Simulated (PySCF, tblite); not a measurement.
# C₇H₁₄GeO: geometry, infrared bands and NMR shifts

Wanted: the infrared bands and NMR shifts of C₇H₁₄GeO (`CC(=O)[C@](C)([GeH3])C1CC1`), by calculation.

The runs use tblite 0.8.0 and PySCF 2.14.0, with density-fitted response routines of our own; the level of theory stands in each step. All values are computed, except where a source is named. Atoms count from 0, in the outputs and in this text.

### Step 1. The starting structure

23 atoms, charge 0, multiplicity 1; geometry from: force field or distance geometry start.

Bonds of the start (Å): C0–C1 1.48, C1–O2 1.24, C1–C3 1.48, C3–C4 1.52, C3–Ge5 1.93, C3–C6 1.49, C6–C7 1.51, C7–C8 1.50, C8–C6 1.49, C0–H9 1.11, C0–H10 1.12, C0–H11 1.11, C4–H12 1.11, C4–H13 1.13, C4–H14 1.11, Ge5–H15 1.57, Ge5–H16 1.52, Ge5–H17 1.56, C6–H18 1.09, C7–H19 1.12, C7–H20 1.11, C8–H21 1.12, C8–H22 1.09.

### Step 2. Optimising the geometry with GFN2-xTB

Job settings and geometry (Å):

```
{"job": {"kind": "relax", "xc": "GFN2-xTB", "basis": "xTB"}, "charge": 0, "multiplicity": 1}
C      2.236100    -1.291700    -0.457900
C      1.678300     0.069600    -0.266200
O      2.447900     1.031500    -0.380700
C      0.269600     0.373900     0.085500
C      0.224300     1.893200     0.193000
Ge    -0.170600    -0.282900     1.851000
C     -0.701200     0.014700    -0.982700
C     -2.128900     0.333100    -0.592900
C     -1.698900    -1.084800    -0.836100
H      2.240700    -1.530900    -1.538100
H      1.585000    -2.033800     0.064700
H      3.260400    -1.345800    -0.046100
H      0.816000     2.284300     1.045400
H      0.703700     2.257200    -0.758700
H     -0.826600     2.252200     0.170800
H      1.121600    -0.757900     2.615700
H     -1.136500    -1.458000     1.900300
H     -0.833500     0.866000     2.676500
H     -0.362900     0.210000    -1.997800
H     -2.306200     0.646500     0.469400
H     -2.721800     0.884700    -1.356700
H     -2.054200    -1.488000    -1.817900
H     -1.647100    -1.816000    -0.030400
```

On the command line:

```bash
$ OMP_NUM_THREADS=1 python probes_run.py task.json out
```

This one command runs all jobs of the session in turn.

The program printed:

```text
step      E/eV     max force
  0    -763.21475    2.808
  1    -763.44566    2.910
  2    -763.57505    0.789
  3    -763.63337    0.567
  4    -763.67680    0.449
  5    -763.70178    0.481
  6    -763.72890    0.364
  7    -763.74743    0.407
  8    -763.76553    0.291
  9    -763.78102    0.289
 10    -763.79477    0.214
 11    -763.80565    0.292
 12    -763.81544    0.252
 13    -763.82669    0.257
 14    -763.84097    0.262
 15    -763.85760    0.305
 16    -763.87514    0.339
 17    -763.89224    0.281
 18    -763.90898    0.309
 19    -763.92642    0.338
 20    -763.94351    0.393
 21    -763.95836    0.321
 22    -763.97020    0.203
 23    -763.97903    0.272
 24    -763.98603    0.248
 25    -763.99187    0.175
 26    -763.99644    0.159
 27    -764.00020    0.133
 28    -764.00351    0.158
 29    -764.00636    0.107
 30    -764.00870    0.114
 31    -764.01047    0.078
 32    -764.01181    0.103
 33    -764.01307    0.085
 34    -764.01451    0.091
 35    -764.01621    0.088
 36    -764.01793    0.105
 37    -764.01933    0.101
 38    -764.02037    0.073
 39    -764.02132    0.071
 40    -764.02244    0.073
 41    -764.02390    0.122
 42    -764.02572    0.130
 43    -764.02808    0.116
 44    -764.03116    0.132
 45    -764.03499    0.147
 46    -764.03907    0.149
 47    -764.04308    0.140
 48    -764.04690    0.126
 49    -764.05035    0.130
 50    -764.05279    0.161
 51    -764.05485    0.156
 52    -764.05710    0.133
 53    -764.06127    0.148
 54    -764.06344    0.128
 55    -764.06568    0.096
 56    -764.06653    0.066
 57    -764.06735    0.072
 58    -764.06826    0.075
 59    -764.06933    0.080
 60    -764.07043    0.075
 61    -764.07161    0.103
 62    -764.07307    0.110
 63    -764.07456    0.098
 64    -764.07595    0.075
 65    -764.07698    0.099
 66    -764.07817    0.089
 67    -764.07959    0.118
 68    -764.08117    0.104
 69    -764.08215    0.059
 70    -764.08295    0.068
 71    -764.08360    0.097
 72    -764.08432    0.096
 73    -764.08496    0.049
 74    -764.08543    0.046
 75    -764.08566    0.043
 76    -764.08612    0.048
 77    -764.08660    0.081
 78    -764.08721    0.099
 79    -764.08774    0.076
 80    -764.08813    0.044
 81    -764.08843    0.042
 82    -764.08873    0.042
 83    -764.08911    0.093
 84    -764.08956    0.053
 85    -764.09013    0.054
 86    -764.09071    0.064
 87    -764.09129    0.064
 88    -764.09200    0.080
 89    -764.09273    0.059
 90    -764.09332    0.050
 91    -764.09376    0.064
 92    -764.09408    0.049
 93    -764.09440    0.041
 94    -764.09474    0.049
 95    -764.09507    0.055
 96    -764.09541    0.055
 97    -764.09586    0.041
 98    -764.09641    0.060
 99    -764.09705    0.070
100    -764.09773    0.086
101    -764.09850    0.086
102    -764.09938    0.061
103    -764.10033    0.080
104    -764.10131    0.079
105    -764.10229    0.062
106    -764.10330    0.067
107    -764.10394    0.080
108    -764.10491    0.071
109    -764.10549    0.047
110    -764.10609    0.040
111    -764.10644    0.047
112    -764.10710    0.073
113    -764.10779    0.061
114    -764.10856    0.061
115    -764.10942    0.051
116    -764.11006    0.050
117    -764.11052    0.049
118    -764.11110    0.050
119    -764.11193    0.078
120    -764.11190    0.212
121    -764.11364    0.085
122    -764.11434    0.111
123    -764.11552    0.111
124    -764.11613    0.125
125    -764.11743    0.100
126    -764.11860    0.093
127    -764.11954    0.069
128    -764.12048    0.071
129    -764.12138    0.094
130    -764.12243    0.097
131    -764.12363    0.101
132    -764.12500    0.084
133    -764.12639    0.076
134    -764.12785    0.072
135    -764.12885    0.125
136    -764.12990    0.148
137    -764.13128    0.119
138    -764.13246    0.056
139    -764.13309    0.070
140    -764.13374    0.064
141    -764.13395    0.132
142    -764.13429    0.070
143    -764.13453    0.035
144    -764.13486    0.026
145    -764.13507    0.026
146    -764.13530    0.036
147    -764.13552    0.041
148    -764.13579    0.045
149    -764.13604    0.036
150    -764.13634    0.040
151    -764.13671    0.041
152    -764.13718    0.050
153    -764.13774    0.048
154    -764.13823    0.087
155    -764.13869    0.045
156    -764.13908    0.041
157    -764.13948    0.085
158    -764.13979    0.038
159    -764.14021    0.050
160    -764.14055    0.040
161    -764.14075    0.031
162    -764.14090    0.029
163    -764.14101    0.026
164    -764.14110    0.036
165    -764.14120    0.031
166    -764.14133    0.036
167    -764.14146    0.036
168    -764.14166    0.037
169    -764.14190    0.039
170    -764.14228    0.046
171    -764.14282    0.063
172    -764.14360    0.078
173    -764.14457    0.073
174    -764.14541    0.072
175    -764.14542    0.237
176    -764.14672    0.098
177    -764.14743    0.082
178    -764.14890    0.129
179    -764.15029    0.119
180    -764.15197    0.132
181    -764.15324    0.056
182    -764.15289    0.301
183    -764.15471    0.050
184    -764.15522    0.039
185    -764.15675    0.071
186    -764.15732    0.059
187    -764.15842    0.068
188    -764.15912    0.073
189    -764.15993    0.057
190    -764.16070    0.092
191    -764.16131    0.131
192    -764.16225    0.056
193    -764.16346    0.056
194    -764.16460    0.059
195    -764.16541    0.058
196    -764.16617    0.044
197    -764.16677    0.044
198    -764.16717    0.047
199    -764.16739    0.038
200    -764.16757    0.041
201    -764.16773    0.029
202    -764.16787    0.055
203    -764.16797    0.048
204    -764.16807    0.037
205    -764.16817    0.022
206    -764.16822    0.016
207    -764.16826    0.015
208    -764.16830    0.015
209    -764.16834    0.016
210    -764.16838    0.017
211    -764.16841    0.014
212    -764.16845    0.016
213    -764.16849    0.018
214    -764.16856    0.017
215    -764.16862    0.019
216    -764.16868    0.013
217    -764.16872    0.014
218    -764.16876    0.015
219    -764.16882    0.019
220    -764.16888    0.020
221    -764.16894    0.012
222    -764.16897    0.011
223    -764.16899    0.010
```

Relaxation path: (not every step is listed)

| step | energy from step 0 (eV) | largest force (eV/Å) |
| --- | --- | --- |
| 0 | 0.0000 | 2.8079 |
| 1 | -0.2309 | 2.9100 |
| 2 | -0.3603 | 0.7887 |
| 3 | -0.4186 | 0.5672 |
| 4 | -0.4620 | 0.4487 |
| 5 | -0.4870 | 0.4806 |
| 6 | -0.5141 | 0.3638 |
| 7 | -0.5327 | 0.4074 |
| 8 | -0.5508 | 0.2915 |
| 29 | -0.7916 | 0.1073 |
| 50 | -0.8380 | 0.1614 |
| 71 | -0.8689 | 0.0968 |
| 92 | -0.8793 | 0.0491 |
| 113 | -0.8930 | 0.0614 |
| 134 | -0.9131 | 0.0723 |
| 155 | -0.9239 | 0.0455 |
| 176 | -0.9320 | 0.0977 |
| 197 | -0.9520 | 0.0436 |
| 218 | -0.9540 | 0.0150 |
| 219 | -0.9541 | 0.0186 |
| 220 | -0.9541 | 0.0195 |
| 221 | -0.9542 | 0.0124 |
| 222 | -0.9542 | 0.0112 |
| 223 | -0.9542 | 0.0099 |

Close pairs (by a distance rule), those that changed most:

| bond | before (Å) | after (Å) | change (Å) |
| --- | --- | --- | --- |
| C3–Ge5 | 1.934 | 2.021 | +0.087 |
| Ge5–H15 | 1.575 | 1.490 | -0.085 |
| Ge5–H17 | 1.562 | 1.508 | -0.054 |
| C7–H19 | 1.122 | 1.079 | -0.042 |
| C8–H21 | 1.119 | 1.080 | -0.039 |
| C4–H13 | 1.126 | 1.090 | -0.036 |
| C7–H20 | 1.113 | 1.080 | -0.033 |
| Ge5–H16 | 1.522 | 1.493 | -0.029 |

The end geometry stands in the next job.

### Step 3. Vibrational analysis with GFN2-xTB

Job settings and geometry (Å):

```
{"job": {"kind": "ir", "xc": "GFN2-xTB", "basis": "xTB"}, "charge": 0, "multiplicity": 1}
C      2.082746    -0.880438    -1.161924
C      1.544625    -0.448894     0.171526
O      2.120943    -0.705874     1.205231
C      0.256143     0.331447     0.231762
C      0.605505     1.808908     0.003976
Ge    -0.258438     0.100741     2.172536
C     -0.740908    -0.104334    -0.816820
C     -2.208684     0.125938    -0.632494
C     -1.655814    -1.264855    -0.578279
H      2.078334    -0.054616    -1.869354
H      1.447112    -1.671880    -1.555999
H      3.093916    -1.262976    -1.045277
H      1.377809     2.132029     0.700290
H      0.962882     1.975743    -1.012595
H     -0.281494     2.421544     0.159744
H      0.639466     0.915680     3.038395
H     -0.221267    -1.325359     2.611364
H     -1.651662     0.614156     2.435789
H     -0.376982     0.022730    -1.832381
H     -2.548218     0.574870     0.288512
H     -2.791634     0.412992    -1.495310
H     -1.867900    -1.939151    -1.395211
H     -1.611231    -1.751415     0.386598
```

The program printed:

```text
mode    cm-1     km/mol
  1      23.3      1.61
  2      50.0      2.64
  3     153.3      3.54
  4     165.4      3.42
  5     175.3      8.36
  6     187.1      1.01
  7     199.4      1.69
  8     218.4      1.20
  9     235.8      1.42
 10     259.4      2.57
 11     314.2      4.59
 12     356.2      1.42
 13     431.3      4.19
 14     500.4     67.71
 15     511.5     30.55
 16     522.3     35.39
 17     587.7     13.52
 18     598.1     11.37
 19     774.6    283.13
 20     792.0    113.44
 21     823.1     26.27
 22     847.4     93.92
 23     863.8     20.69
 24     882.8    107.10
 25     897.9      6.54
 26     969.0      9.86
 27     989.4      6.11
 28     999.3     16.27
 29    1015.3      9.83
 30    1038.4      1.96
 31    1067.9      0.29
 32    1073.7      3.10
 33    1086.7     26.73
 34    1091.6      9.42
 35    1111.4      0.73
 36    1153.2      0.05
 37    1200.2     26.43
 38    1228.6    123.35
 39    1267.2      2.00
 40    1363.3     36.32
 41    1380.0      1.73
 42    1401.9      1.90
 43    1431.1      0.66
 44    1452.7     12.62
 45    1458.8      9.79
 46    1486.1      5.34
 47    1489.0      4.83
 48    1497.1      6.67
 49    1726.1    252.48
 50    1939.3    245.29
 51    2051.7    365.60
 52    2102.3    418.04
 53    2990.7     33.59
 54    3003.0     55.35
 55    3006.9     26.97
 56    3013.6     16.34
 57    3018.6      7.92
 58    3032.2     10.26
 59    3047.2     13.35
 60    3061.5     20.97
 61    3079.4     19.33
 62    3082.4     21.76
 63    3099.4     69.45
```

Which atoms move in the most intense modes:

| cm⁻¹ | km/mol | atoms |
| --- | --- | --- |
| 775 | 283.1 | H16 26 %, H17 24 %, H15 23 % |
| 792 | 113.4 | H22 15 %, H19 15 %, H20 14 %, H21 14 % |
| 883 | 107.1 | H17 42 %, H15 41 % |
| 1229 | 123.3 | C1 42 %, C3 29 % |
| 1726 | 252.5 | C1 61 %, O2 37 % |
| 1939 | 245.3 | H17 82 %, H16 10 % |
| 2052 | 365.6 | H16 58 %, H15 24 %, H17 16 % |
| 2102 | 418.0 | H15 68 %, H16 30 % |

### Step 4. Nuclear shieldings: PBE0/pcSseg-1

Settings changed since step 3:

```diff
@@ -1,2 +1,2 @@
-{"job": {"kind": "ir", "xc": "GFN2-xTB", "basis": "xTB"}, "charge": 0, "multiplicity": 1}
+{"job": {"kind": "nmr", "xc": "PBE0", "basis": "pcSseg-1"}, "charge": 0, "multiplicity": 1}
 C      2.082746    -0.880438    -1.161924
```

Level: GIAO PBE0/pcSseg-1 NMR shielding, non-relativistic, gas phase.

The program printed:

```text
coarse grid: 83464 points
cycle   1  E = -2426.2451331500  dE =  5.781e-01  |g| = 1.154e+00  |ddm| = 4.397e+00
cycle   2  E = -2425.8871992063  dE =  3.579e-01  |g| = 1.760e+00  |ddm| = 2.563e+00
cycle   3  E = -2426.3843068357  dE = -4.971e-01  |g| = 4.251e-01  |ddm| = 2.146e+00
cycle   4  E = -2426.4161234690  dE = -3.182e-02  |g| = 8.307e-02  |ddm| = 3.916e-01
cycle   5  E = -2426.4171262248  dE = -1.003e-03  |g| = 2.269e-02  |ddm| = 9.534e-02
cycle   6  E = -2426.4172412623  dE = -1.150e-04  |g| = 6.960e-03  |ddm| = 2.898e-02
cycle   7  E = -2426.4172518900  dE = -1.063e-05  |g| = 1.370e-03  |ddm| = 8.159e-03
cycle   8  E = -2426.4172522701  dE = -3.802e-07  |g| = 4.546e-04  |ddm| = 2.374e-03
final grid: 177912 points
cycle   9  E = -2426.4173505659  dE = -1.604e-07  |g| = 7.632e-04  |ddm| = 4.280e-03
cycle  10  E = -2426.4173502554  dE =  3.105e-07  |g| = 1.483e-03  |ddm| = 1.916e-03
cycle  11  E = -2426.4173506864  dE = -4.309e-07  |g| = 1.516e-04  |ddm| = 1.299e-03
cycle  12  E = -2426.4173506910  dE = -4.645e-09  |g| = 1.354e-05  |ddm| = 1.818e-04
cycle  13  E = -2426.4173506910  dE = -2.728e-11  |g| = 7.946e-06  |ddm| = 2.422e-05
converged SCF energy = -2426.4173506910

GIAO shielding tensors (ppm)
atom      isotropic    diamagn.    paramagn.     s11        s22        s33       span
  0 C      160.879     252.394     -91.515    142.874    152.198    187.565     44.691
  1 C      -38.106     253.734    -291.840   -119.444    -93.258     98.383    217.828
  2 O     -332.043     402.437    -734.480   -860.883   -407.706    272.461   1133.344
  3 C      127.820     250.735    -122.915     95.320    128.292    159.849     64.529
  4 C      160.122     246.789     -86.667    137.629    156.400    186.335     48.706
  5 Ge    1562.712    2756.958   -1194.246   1465.467   1535.486   1687.185    221.718
  6 C      167.343     248.436     -81.093    140.240    147.435    214.354     74.114
  7 C      181.489     254.108     -72.620    151.364    175.756    217.346     65.981
  8 C      180.309     253.647     -73.338    149.128    176.227    215.571     66.443
  9 H       29.171      31.493      -2.322     24.806     29.776     32.931      8.125
 10 H       29.272      31.016      -1.744     24.257     30.522     33.036      8.779
 11 H       29.654      28.551       1.103     25.747     27.306     35.910     10.163
 12 H       30.387      31.658      -1.271     25.068     28.856     37.237     12.168
 13 H       30.343      31.567      -1.224     26.046     28.581     36.402     10.357
 14 H       29.971      31.517      -1.546     26.299     28.173     35.441      9.142
 15 H       28.104      31.046      -2.941     21.643     22.900     39.769     18.127
 16 H       28.193      30.881      -2.687     21.743     23.381     39.456     17.712
 17 H       28.510      31.008      -2.498     21.030     25.623     38.876     17.846
 18 H       30.872      34.351      -3.478     24.395     28.876     39.345     14.950
 19 H       31.148      33.115      -1.967     23.763     30.690     38.992     15.230
 20 H       31.185      31.195      -0.009     24.979     26.369     42.208     17.229
 21 H       31.163      31.133       0.030     25.240     26.148     42.102     16.862
 22 H       31.532      32.908      -1.376     24.236     31.370     38.991     14.755
```

It took 1.8 min on 1 thread of Intel Xeon Platinum 8259CL at 2.50GHz, shared host; peak memory 1.1 GiB.

The references, computed at this level on geometries of the same kind, shield at (ppm): ¹H TMS 31.72, ¹³C TMS 186.9, ¹⁷O H2O 336.1, ⁷³Ge GeMe4 1331. Their shielding less the atom's gives the shift. The references are single molecules in the gas phase, so shifts against H2O, NH3, PH3, H3PO4 or CFCl3 are not on the usual liquid scales and can be off by tens of ppm. Atoms listed in one row are averaged.

| atoms | environment | σ (ppm) | δ (ppm) |
| --- | --- | --- | --- |
| C1 | ketone carbonyl carbon | -38.1 | 225.0 |
| C3 | fully substituted sp3 carbon bonded to Ge, α to a carbonyl | 127.8 | 59.1 |
| C4 | methyl carbon | 160.1 | 26.8 |
| C0 | methyl carbon α to a carbonyl | 160.9 | 26.0 |
| C6 | three-membered-ring carbon | 167.3 | 19.6 |
| C8 | three-membered-ring carbon | 180.3 | 6.6 |
| C7 | three-membered-ring carbon | 181.5 | 5.4 |
| H15, H16, H17 | hydrogen on a germanium bonded to C | 28.27 | 3.45 |
| H9, H10, H11 | hydrogen on a methyl carbon α to a carbonyl | 29.37 | 2.35 |
| H12, H13, H14 | hydrogen on a methyl carbon | 30.23 | 1.48 |
| H18 | hydrogen on a three-membered-ring carbon | 30.87 | 0.84 |
| H19 | hydrogen on a three-membered-ring carbon | 31.15 | 0.57 |
| H21 | hydrogen on a three-membered-ring carbon | 31.16 | 0.55 |
| H20 | hydrogen on a three-membered-ring carbon | 31.19 | 0.53 |
| H22 | hydrogen on a three-membered-ring carbon | 31.53 | 0.18 |
| O2 | ketone oxygen | -332.0 | 668.1 |
| Ge5 | germanium bonded to C, 3 H | 1563 | -232 |

Charges from the same density, by scheme (e):

| atoms | Mulliken | IAO | Hirshfeld | ESP fit |
| --- | --- | --- | --- | --- |
| C0 | -0.22 | -0.47 | -0.12 | -0.54 |
| C1 | 0.33 | 0.39 | 0.17 | 0.68 |
| O2 | -0.37 | -0.41 | -0.21 | -0.51 |
| C3 | -0.83 | -0.22 | -0.06 | 0.02 |
| C4 | -0.11 | -0.41 | -0.12 | -0.60 |
| Ge5 | 0.31 | 0.46 | 0.28 | 0.19 |
| C6 | -0.18 | -0.14 | -0.04 | -0.10 |
| C7 | -0.17 | -0.29 | -0.09 | -0.27 |
| C8 | -0.19 | -0.30 | -0.09 | -0.31 |

Mayer bond orders: C0–C1 1.04, C1–O2 1.95, C1–C3 0.86, C3–C4 1.00, C3–Ge5 0.81, C3–C6 0.95, C6–C7 0.96, C7–C8 0.99, C8–C6 0.96.

Ring of atoms C6, C7, C8: NICS(0) -44.0, NICS(1) -9.0, NICS(1)zz -25.7 ppm (means of both faces).

In rings of three or four atoms NICS is ruled by the nearby σ bonds, so it says little on aromaticity.

The fields below are evaluated on a grid from the run's orbitals.

Frontier orbitals at PBE0/pcSseg-1, with the share of their density that lies nearest to each atom:

| orbital | energy (eV) | lies on |
| --- | --- | --- |
| HOMO | -7.22 | O2 52 %; C3 10 %; C0, C1 about 8 % each |
| LUMO | -0.51 | C1 45 %; O2 29 % |

ELF in a plane through or near 7 of the atoms.

Ten even steps from '0' (0.00) to '9' (1.00):
```
0000000000000000000000000000
0000000000000000000000000000
0000000000000000000000000000
0000000000000000000000000000
0000000000000002886100000000
0000000047710005998300000000
0000001279960014897310000000
0000577579950257326641000000
0003999852610268646531000000
0001899779754332111110000000
0000010033838663000000000000
0000000257644686322000000000
0000001356610326349998100000
0000000124301326349999200000
0000000000008984359998000000
0000000000079999512541000000
0000000000079999400000000000
0000000000001452000000000000
0000000000000000000000000000
0000000000000000000000000000
```
The map spans 11.8 Å across and 11.6 Å up, centred on the molecule. Atoms in the plane (x, y in Å): C0 (-2.3, 1.0), C1 (-1.5, -0.3), Ge5 (0.7, -1.9), C8 (1.4, 1.4), H11 (-3.3, 0.8), H15 (0.1, -3.2), H17 (2.2, -2.1).

On the surface of density 0.002 e/bohr³ the electrostatic potential runs from -1.61 V near O2 to 1.03 V near H9.

### Step 5. Summary of results

| quantity | value |
| --- | --- |
| strongest single infrared mode (GFN2-xTB) | 2102 cm⁻¹, 418 km/mol |
| zero-point energy (GFN2-xTB) | 115.6 kcal/mol |
| ¹³C shifts against TMS (PBE0/pcSseg-1) | 225.0, 59.1, 26.8, 26.0, 19.6, 6.6, 5.4 ppm |
| ¹H shifts against TMS (PBE0/pcSseg-1, means over atoms taken as alike) | 3.45, 2.35, 1.48, 0.84, 0.57, 0.55, 0.53, 0.18 ppm |
| ¹⁷O shifts against H2O (PBE0/pcSseg-1) | 668.1 ppm |
| ⁷³Ge shifts against GeMe4 (PBE0/pcSseg-1) | -232 ppm |
| surface potential, least and greatest | -1.61 V and 1.03 V |

In words: Over 223 steps the energy fell by 0.954 eV; of the close pairs, C3–Ge5 changed most, 1.934 to 2.021 Å. No mode is imaginary among the 63: a minimum at this level. The strongest single mode, at 2102 cm⁻¹, moves mainly H15. GFN2-xTB is a fitted tight-binding method: band positions and strengths are rough. Its intensities can rank the bands wrongly. The most deshielded carbon is C1 (ketone carbonyl carbon), at 225.0 ppm: the double bond to the heteroatom, with no lone-pair donor beside it, deshields it most. At PBE0/pcSseg-1: The largest span, 1133 ppm, is at O2, where the paramagnetic term is -734 ppm. At PBE0/pcSseg-1, counted by nearest atom on the grid, the HOMO lies on O2 52 %; C3 10 %, the LUMO on C1 45 %; O2 29 %. Spin-orbit coupling is left out, which matters for shieldings and couplings at and beside the heavy atoms.
